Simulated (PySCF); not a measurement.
# C₅H₈Si: core binding energies at several levels of theory, part 2 of 4

PySCF 2.14.0. Atoms count from 0. The steps go on from the part before.

### 4 X-ray photoelectron lines: PBE0, X2C

The job: settings as JSON, then the geometry in Å.

```
{"job": {"kind": "xps", "xc": "PBE0"}, "charge": 0, "multiplicity": 1}
C      2.747495     0.389753     1.472250
C      1.679399     0.217259     0.918588
C      0.442072     0.066726     0.228477
Si     0.104101     1.282146    -1.185625
C     -0.436575    -0.898765     0.582068
C     -1.755988    -1.156770    -0.054151
H      3.689171     0.528820     1.969472
H      1.272764     2.195073    -1.329062
H     -0.111234     0.552316    -2.473503
H     -1.122717     2.091473    -0.906745
H     -0.164337    -1.560769     1.414405
H     -1.804137    -2.186546    -0.446934
H     -2.568652    -1.070134     0.686898
H     -1.977176    -0.467345    -0.881916
```

With the program's defaults for keys left out, this is: delta-SCF UKS PBE0, pcX-2 on the ionised atom, pcseg-1 elsewhere, spin-free X2C.

The log of the run:

```text
ground state, core basis on atom 0 (C), 159 functions
  cycle   1  E = -484.93610375  |g| = 3.50e-01
  cycle   2  E = -484.94063295  |g| = 3.18e-01
  cycle   3  E = -484.96802347  |g| = 7.25e-02
  cycle   4  E = -484.96899780  |g| = 4.39e-02
  cycle   5  E = -484.96950906  |g| = 9.69e-03
  cycle   6  E = -484.96952718  |g| = 4.61e-03
  cycle   7  E = -484.96953139  |g| = 5.58e-04
  cycle   8  E = -484.96953425  |g| = 1.41e-04
  E(ground) = -484.96978092 Eh
hole in C 1s of atom 0
  cycle   1  E = -473.75131302  |g| = 1.51e+00
  cycle   2  E = -472.73772120  |g| = 1.93e+00
  cycle   3  E = -474.18720634  |g| = 5.17e-01
  cycle   4  E = -474.29260154  |g| = 2.67e-01
  cycle   5  E = -474.33292929  |g| = 4.75e-02
  cycle   6  E = -474.33425044  |g| = 1.34e-02
  cycle   7  E = -474.33438963  |g| = 7.23e-03
  cycle   8  E = -474.33446136  |g| = 3.92e-03
  cycle   9  E = -474.33449925  |g| = 3.19e-03
  cycle  10  E = -474.33452110  |g| = 1.61e-03
  cycle  11  E = -474.33452357  |g| = 3.87e-04
  E(ion) = -474.33479334 Eh   <S^2> = 0.7955   hole on atom = 1.000   binding energy = 289.393 eV
ground state, core basis on atom 1 (C), 159 functions
  cycle   1  E = -484.97048393  |g| = 6.19e-02
  cycle   2  E = -484.96999961  |g| = 4.95e-02
  cycle   3  E = -484.97008132  |g| = 4.58e-02
  cycle   4  E = -484.97061170  |g| = 2.85e-03
  cycle   5  E = -484.97061608  |g| = 3.36e-04
  E(ground) = -484.97082315 Eh
hole in C 1s of atom 1
  cycle   1  E = -473.74176240  |g| = 1.52e+00
  cycle   2  E = -472.94043760  |g| = 1.89e+00
  cycle   3  E = -474.12581101  |g| = 6.39e-01
  cycle   4  E = -474.25964386  |g| = 2.93e-01
  cycle   5  E = -474.30237375  |g| = 8.88e-02
  cycle   6  E = -474.30695266  |g| = 2.54e-02
  cycle   7  E = -474.30735910  |g| = 1.13e-02
  cycle   8  E = -474.30751156  |g| = 5.65e-03
  cycle   9  E = -474.30764515  |g| = 3.48e-03
  cycle  10  E = -474.30772258  |g| = 1.26e-03
  cycle  11  E = -474.30772712  |g| = 6.59e-04
  cycle  12  E = -474.30772824  |g| = 3.41e-04
  E(ion) = -474.30794266 Eh   <S^2> = 0.8114   hole on atom = 1.000   binding energy = 290.152 eV
ground state, core basis on atom 2 (C), 159 functions
  cycle   1  E = -484.96884954  |g| = 5.96e-02
  cycle   2  E = -484.96879350  |g| = 2.38e-02
  cycle   3  E = -484.96878666  |g| = 2.43e-02
  cycle   4  E = -484.96892720  |g| = 4.52e-03
  cycle   5  E = -484.96893250  |g| = 2.49e-04
  E(ground) = -484.96906760 Eh
hole in C 1s of atom 2
  cycle   1  E = -473.72459826  |g| = 1.53e+00
  cycle   2  E = -472.87621013  |g| = 1.92e+00
  cycle   3  E = -474.16858724  |g| = 5.30e-01
  cycle   4  E = -474.22965195  |g| = 3.90e-01
  cycle   5  E = -474.30502468  |g| = 7.75e-02
  cycle   6  E = -474.30759231  |g| = 2.48e-02
  cycle   7  E = -474.30795418  |g| = 7.43e-03
  cycle   8  E = -474.30801507  |g| = 3.48e-03
  cycle   9  E = -474.30805544  |g| = 2.03e-03
  cycle  10  E = -474.30808291  |g| = 1.17e-03
  cycle  11  E = -474.30808642  |g| = 4.71e-04
  E(ion) = -474.30827146 Eh   <S^2> = 0.7863   hole on atom = 1.000   binding energy = 290.095 eV
ground state, core basis on atom 3 (Si), 170 functions
  cycle   1  E = -485.03122195  |g| = 2.08e-01
  cycle   2  E = -485.03119906  |g| = 3.52e-02
  cycle   3  E = -485.03089070  |g| = 4.65e-02
  cycle   4  E = -485.03137498  |g| = 1.45e-02
  cycle   5  E = -485.03142425  |g| = 2.35e-03
  cycle   6  E = -485.03142540  |g| = 5.44e-04
  cycle   7  E = -485.03142470  |g| = 1.13e-04
  E(ground) = -485.03159953 Eh
hole in Si 1s of atom 3
  cycle   1  E = -416.17449897  |g| = 4.38e+00
  cycle   2  E = -416.57755028  |g| = 1.89e+00
  cycle   3  E = -417.03996467  |g| = 6.28e-01
  cycle   4  E = -417.16562005  |g| = 4.16e-01
  cycle   5  E = -417.24588497  |g| = 1.38e-01
  cycle   6  E = -417.25496880  |g| = 4.15e-02
  cycle   7  E = -417.25583179  |g| = 1.24e-02
  cycle   8  E = -417.25591871  |g| = 2.62e-03
  cycle   9  E = -417.25592363  |g| = 4.61e-04
  E(ion) = -417.25605522 Eh   <S^2> = 0.7519   hole on atom = 1.000   binding energy = 1844.266 eV
hole in Si 2p of atom 3
  cycle   1  E = -480.78471270  |g| = 1.22e+00
  cycle   2  E = -480.80909081  |g| = 9.30e-01
  cycle   3  E = -481.07556065  |g| = 2.71e-01
  cycle   4  E = -481.10434024  |g| = 1.53e-01
  cycle   5  E = -481.11482265  |g| = 4.77e-02
  cycle   6  E = -481.11586633  |g| = 2.00e-02
  cycle   7  E = -481.11608644  |g| = 3.22e-03
  cycle   8  E = -481.11609221  |g| = 7.80e-04
  cycle   9  E = -481.11609379  |g| = 3.44e-04
  E(ion) = -481.11625126 Eh   <S^2> = 0.7530   hole on atom = 1.002   binding energy = 106.542 eV
  2p3/2 = 106.333 eV   2p1/2 = 106.949 eV
ground state, core basis on atom 4 (C), 159 functions
  cycle   1  E = -484.96758513  |g| = 5.98e-02
  cycle   2  E = -484.96745021  |g| = 2.95e-02
  cycle   3  E = -484.96735831  |g| = 3.47e-02
  cycle   4  E = -484.96768600  |g| = 5.20e-03
  cycle   5  E = -484.96769174  |g| = 1.40e-03
  cycle   6  E = -484.96769231  |g| = 2.16e-04
  E(ground) = -484.96803122 Eh
hole in C 1s of atom 4
  cycle   1  E = -473.71606256  |g| = 1.52e+00
  cycle   2  E = -472.67910977  |g| = 1.99e+00
  cycle   3  E = -474.15332532  |g| = 5.22e-01
  cycle   4  E = -474.19997394  |g| = 4.28e-01
  cycle   5  E = -474.30005789  |g| = 1.33e-01
  cycle   6  E = -474.30855298  |g| = 2.44e-02
  cycle   7  E = -474.30897395  |g| = 6.44e-03
  cycle   8  E = -474.30904334  |g| = 3.68e-03
  cycle   9  E = -474.30908505  |g| = 2.48e-03
  cycle  10  E = -474.30912175  |g| = 1.02e-03
  cycle  11  E = -474.30912477  |g| = 5.40e-04
  cycle  12  E = -474.30912552  |g| = 2.82e-04
  E(ion) = -474.30947051 Eh   <S^2> = 0.8010   hole on atom = 1.000   binding energy = 290.034 eV
ground state, core basis on atom 5 (C), 159 functions
  cycle   1  E = -484.96506453  |g| = 5.85e-02
  cycle   2  E = -484.96503734  |g| = 1.76e-02
  cycle   3  E = -484.96500332  |g| = 2.06e-02
  cycle   4  E = -484.96510920  |g| = 4.01e-03
  cycle   5  E = -484.96511332  |g| = 3.24e-04
  E(ground) = -484.96548210 Eh
hole in C 1s of atom 5
  cycle   1  E = -473.73174283  |g| = 1.51e+00
  cycle   2  E = -473.32278298  |g| = 1.60e+00
  cycle   3  E = -474.22319328  |g| = 3.48e-01
  cycle   4  E = -474.24262316  |g| = 2.82e-01
  cycle   5  E = -474.28679089  |g| = 4.43e-02
  cycle   6  E = -474.28716713  |g| = 3.57e-02
  cycle   7  E = -474.28781814  |g| = 4.84e-03
  cycle   8  E = -474.28783167  |g| = 1.64e-03
  cycle   9  E = -474.28783575  |g| = 6.03e-04
  cycle  10  E = -474.28783760  |g| = 2.27e-04
  E(ion) = -474.28817869 Eh   <S^2> = 0.7626   hole on atom = 1.000   binding energy = 290.544 eV
```

Wall time 61 s (1 thread of Arm Neoverse V2, shared host); peak memory 0.72 GiB.

Binding energies by hole, beside the orbital energy of the ground state; the difference holds orbital relaxation and, for a density functional, its self-interaction error:

| hole | stands for | environment | ΔSCF (eV; 2p as the shell's mean) | −ε (eV) | ⟨S²⟩ |
| --- | --- | --- | --- | --- | --- |
| C1s on C0 | C0 | terminal alkyne carbon | 289.39 | 278.3 | 0.795 |
| C1s on C1 | C1 | alkyne carbon | 290.15 | 278.6 | 0.811 |
| C1s on C2 | C2 | fully substituted alkene carbon | 290.10 | 279.0 | 0.786 |
| Si1s on Si3 | Si3 | silicon bonded to C, 3 H | 1844.27 | 1806.7 | 0.752 |
| Si2p on Si3 | Si3 | silicon bonded to C, 3 H | 106.54 | 99.6 | 0.753 |
| C1s on C4 | C4 | alkene CH | 290.03 | 279.2 | 0.801 |
| C1s on C5 | C5 | allylic methyl carbon | 290.54 | 278.7 | 0.763 |

With the spin-orbit splitting: Si3 2p3/2 106.33, 2p1/2 106.95 eV. The table gives each 2p level as the mean over the whole 2p shell (two parts 2p3/2, one part 2p1/2), which differs a little from the single hole in the log.

### 5 X-ray photoelectron lines: PBE, X2C

The job, as its differences from that of step 4:

```diff
@@ -1,2 +1,2 @@
-{"job": {"kind": "xps", "xc": "PBE0"}, "charge": 0, "multiplicity": 1}
+{"job": {"kind": "xps", "xc": "PBE"}, "charge": 0, "multiplicity": 1}
 C      2.747495     0.389753     1.472250
```

Method: delta-SCF UKS PBE, pcX-2 on the ionised atom, pcseg-1 elsewhere, spin-free X2C.

The log of the run:

```text
ground state, core basis on atom 0 (C), 159 functions
  cycle   1  E = -484.85341718  |g| = 5.00e-01
  cycle   2  E = -484.79526589  |g| = 6.55e-01
  cycle   3  E = -484.91729698  |g| = 1.51e-01
  cycle   4  E = -484.92246646  |g| = 8.48e-02
  cycle   5  E = -484.92447115  |g| = 2.26e-02
  cycle   6  E = -484.92456407  |g| = 1.20e-02
  cycle   7  E = -484.92460179  |g| = 1.15e-03
  cycle   8  E = -484.92460182  |g| = 4.15e-04
  E(ground) = -484.92492351 Eh
hole in C 1s of atom 0
  cycle   1  E = -473.72079802  |g| = 1.52e+00
  cycle   2  E = -471.26485010  |g| = 2.51e+00
  cycle   3  E = -474.03649993  |g| = 6.53e-01
  cycle   4  E = -474.11250422  |g| = 5.81e-01
  cycle   5  E = -474.28065025  |g| = 2.24e-01
  cycle   6  E = -474.29993002  |g| = 9.61e-02
  cycle   7  E = -474.30497192  |g| = 2.24e-02
  cycle   8  E = -474.30524443  |g| = 7.91e-03
  cycle   9  E = -474.30527897  |g| = 2.46e-03
  cycle  10  E = -474.30528261  |g| = 1.47e-03
  cycle  11  E = -474.30528470  |g| = 7.65e-04
  cycle  12  E = -474.30528477  |g| = 1.74e-04
  E(ion) = -474.30563004 Eh   <S^2> = 0.7782   hole on atom = 1.000   binding energy = 288.966 eV
ground state, core basis on atom 1 (C), 159 functions
  cycle   1  E = -484.92529437  |g| = 7.72e-02
  cycle   2  E = -484.92352838  |g| = 8.77e-02
  cycle   3  E = -484.92353706  |g| = 8.65e-02
  cycle   4  E = -484.92543074  |g| = 1.44e-02
  cycle   5  E = -484.92549007  |g| = 4.11e-03
  cycle   6  E = -484.92549590  |g| = 4.67e-04
  E(ground) = -484.92576334 Eh
hole in C 1s of atom 1
  cycle   1  E = -473.71178507  |g| = 1.53e+00
  cycle   2  E = -471.69808064  |g| = 2.43e+00
  cycle   3  E = -474.09172774  |g| = 5.46e-01
  cycle   4  E = -474.07952438  |g| = 5.53e-01
  cycle   5  E = -474.24528470  |g| = 2.55e-01
  cycle   6  E = -474.26876726  |g| = 1.40e-01
  cycle   7  E = -474.27968982  |g| = 2.15e-02
  cycle   8  E = -474.27996275  |g| = 7.38e-03
  cycle   9  E = -474.28000173  |g| = 2.34e-03
  cycle  10  E = -474.28000994  |g| = 1.28e-03
  cycle  11  E = -474.28001239  |g| = 4.91e-04
  E(ion) = -474.28028577 Eh   <S^2> = 0.7802   hole on atom = 1.000   binding energy = 289.678 eV
ground state, core basis on atom 2 (C), 159 functions
  cycle   1  E = -484.92336272  |g| = 7.37e-02
  cycle   2  E = -484.92297062  |g| = 4.31e-02
  cycle   3  E = -484.92234875  |g| = 6.34e-02
  cycle   4  E = -484.92340078  |g| = 1.48e-02
  cycle   5  E = -484.92346604  |g| = 2.00e-03
  cycle   6  E = -484.92346726  |g| = 4.62e-04
  E(ground) = -484.92363613 Eh
hole in C 1s of atom 2
  cycle   1  E = -473.69301116  |g| = 1.54e+00
  cycle   2  E = -471.87881168  |g| = 2.43e+00
  cycle   3  E = -473.93864461  |g| = 8.00e-01
  cycle   4  E = -473.99912287  |g| = 6.91e-01
  cycle   5  E = -474.25069581  |g| = 2.15e-01
  cycle   6  E = -474.27061558  |g| = 1.04e-01
  cycle   7  E = -474.27649331  |g| = 2.98e-02
  cycle   8  E = -474.27699861  |g| = 8.80e-03
  cycle   9  E = -474.27703849  |g| = 1.84e-03
  cycle  10  E = -474.27704262  |g| = 9.34e-04
  cycle  11  E = -474.27704377  |g| = 3.88e-04
  E(ion) = -474.27728231 Eh   <S^2> = 0.7716   hole on atom = 1.000   binding energy = 289.702 eV
ground state, core basis on atom 3 (Si), 170 functions
  cycle   1  E = -484.98700097  |g| = 2.67e-01
  cycle   2  E = -484.98679767  |g| = 5.37e-02
  cycle   3  E = -484.98535401  |g| = 8.76e-02
  cycle   4  E = -484.98693595  |g| = 3.68e-02
  cycle   5  E = -484.98725902  |g| = 7.93e-03
  cycle   6  E = -484.98727376  |g| = 2.92e-03
  cycle   7  E = -484.98727822  |g| = 4.89e-04
  E(ground) = -484.98749663 Eh
hole in Si 1s of atom 3
  cycle   1  E = -416.16312478  |g| = 4.42e+00
  cycle   2  E = -414.54926410  |g| = 2.83e+00
  cycle   3  E = -409.65214724  |g| = 2.65e+00
  cycle   4  E = -416.86014948  |g| = 7.35e-01
  cycle   5  E = -416.92145899  |g| = 7.02e-01
  cycle   6  E = -417.17255265  |g| = 3.79e-01
  cycle   7  E = -417.22618885  |g| = 2.21e-01
  cycle   8  E = -417.24859789  |g| = 1.03e-01
  cycle   9  E = -417.25364612  |g| = 3.08e-02
  cycle  10  E = -417.25400826  |g| = 1.44e-02
  cycle  11  E = -417.25413804  |g| = 1.95e-03
  cycle  12  E = -417.25414023  |g| = 8.40e-04
  cycle  13  E = -417.25414078  |g| = 2.35e-04
  E(ion) = -417.25429757 Eh   <S^2> = 0.7515   hole on atom = 1.000   binding energy = 1843.114 eV
hole in Si 2p of atom 3
  cycle   1  E = -480.74928697  |g| = 1.23e+00
  cycle   2  E = -480.03866947  |g| = 1.50e+00
  cycle   3  E = -480.86928213  |g| = 6.00e-01
  cycle   4  E = -481.00795895  |g| = 3.88e-01
  cycle   5  E = -481.06367840  |g| = 1.91e-01
  cycle   6  E = -481.07818005  |g| = 9.86e-02
  cycle   7  E = -481.08381864  |g| = 2.18e-02
  cycle   8  E = -481.08413939  |g| = 3.59e-03
  cycle   9  E = -481.08414785  |g| = 1.44e-03
  cycle  10  E = -481.08414888  |g| = 4.17e-04
  E(ion) = -481.08434142 Eh   <S^2> = 0.7519   hole on atom = 1.002   binding energy = 106.210 eV
  2p3/2 = 105.997 eV   2p1/2 = 106.620 eV
ground state, core basis on atom 4 (C), 159 functions
  cycle   1  E = -484.92221233  |g| = 7.58e-02
  cycle   2  E = -484.92118959  |g| = 6.48e-02
  cycle   3  E = -484.92035477  |g| = 8.32e-02
  cycle   4  E = -484.92233958  |g| = 1.90e-02
  cycle   5  E = -484.92242368  |g| = 6.68e-03
  cycle   6  E = -484.92243624  |g| = 1.00e-03
  cycle   7  E = -484.92243664  |g| = 2.27e-04
  E(ground) = -484.92287349 Eh
hole in C 1s of atom 4
  cycle   1  E = -473.68791803  |g| = 1.53e+00
  cycle   2  E = -471.64086345  |g| = 2.48e+00
  cycle   3  E = -473.93282391  |g| = 7.71e-01
  cycle   4  E = -473.94008990  |g| = 7.31e-01
  cycle   5  E = -474.24227192  |g| = 2.68e-01
  cycle   6  E = -474.27627716  |g| = 7.66e-02
  cycle   7  E = -474.27994900  |g| = 1.57e-02
  cycle   8  E = -474.28006820  |g| = 5.24e-03
  cycle   9  E = -474.28008253  |g| = 2.02e-03
  cycle  10  E = -474.28008538  |g| = 1.26e-03
  cycle  11  E = -474.28008673  |g| = 5.06e-04
  cycle  12  E = -474.28008718  |g| = 2.36e-04
  E(ion) = -474.28053291 Eh   <S^2> = 0.7786   hole on atom = 1.000   binding energy = 289.593 eV
ground state, core basis on atom 5 (C), 159 functions
  cycle   1  E = -484.92025236  |g| = 7.26e-02
  cycle   2  E = -484.92014404  |g| = 2.55e-02
  cycle   3  E = -484.91983036  |g| = 4.16e-02
  cycle   4  E = -484.92025958  |g| = 1.25e-02
  cycle   5  E = -484.92030690  |g| = 1.47e-03
  cycle   6  E = -484.92030610  |g| = 6.13e-04
  cycle   7  E = -484.92030643  |g| = 1.09e-04
  E(ground) = -484.92079788 Eh
hole in C 1s of atom 5
  cycle   1  E = -473.69988132  |g| = 1.52e+00
  cycle   2  E = -469.38302065  |g| = 2.96e+00
  cycle   3  E = -473.62652900  |g| = 9.14e-01
  cycle   4  E = -473.77944194  |g| = 8.62e-01
  cycle   5  E = -474.18368084  |g| = 3.61e-01
  cycle   6  E = -474.19990899  |g| = 3.34e-01
  cycle   7  E = -474.25562224  |g| = 6.77e-02
  cycle   8  E = -474.25804589  |g| = 1.29e-02
  cycle   9  E = -474.25813588  |g| = 4.55e-03
  cycle  10  E = -474.25814639  |g| = 1.99e-03
  cycle  11  E = -474.25814780  |g| = 3.80e-04
  E(ion) = -474.25860529 Eh   <S^2> = 0.7602   hole on atom = 1.000   binding energy = 290.133 eV
```

Run time: 32 s. Hardware: 1 thread of Arm Neoverse V2, shared host; peak memory 0.6 GiB.

Binding energies by hole, beside the orbital energy of the ground state; the difference holds orbital relaxation and, for a density functional, its self-interaction error:

| hole | stands for | environment | ΔSCF (eV; 2p as the shell's mean) | −ε (eV) | ⟨S²⟩ |
| --- | --- | --- | --- | --- | --- |
| C1s on C0 | C0 | terminal alkyne carbon | 288.97 | 269.0 | 0.778 |
| C1s on C1 | C1 | alkyne carbon | 289.68 | 269.2 | 0.780 |
| C1s on C2 | C2 | fully substituted alkene carbon | 289.70 | 269.7 | 0.772 |
| Si1s on Si3 | Si3 | silicon bonded to C, 3 H | 1843.11 | 1783.5 | 0.751 |
| Si2p on Si3 | Si3 | silicon bonded to C, 3 H | 106.20 | 94.1 | 0.752 |
| C1s on C4 | C4 | alkene CH | 289.59 | 269.8 | 0.779 |
| C1s on C5 | C5 | allylic methyl carbon | 290.13 | 269.4 | 0.760 |

With the spin-orbit splitting: Si3 2p3/2 106.00, 2p1/2 106.62 eV. The table gives each 2p level as the mean over the whole 2p shell (two parts 2p3/2, one part 2p1/2), which differs a little from the single hole in the log.

[end of part 2 of 4]
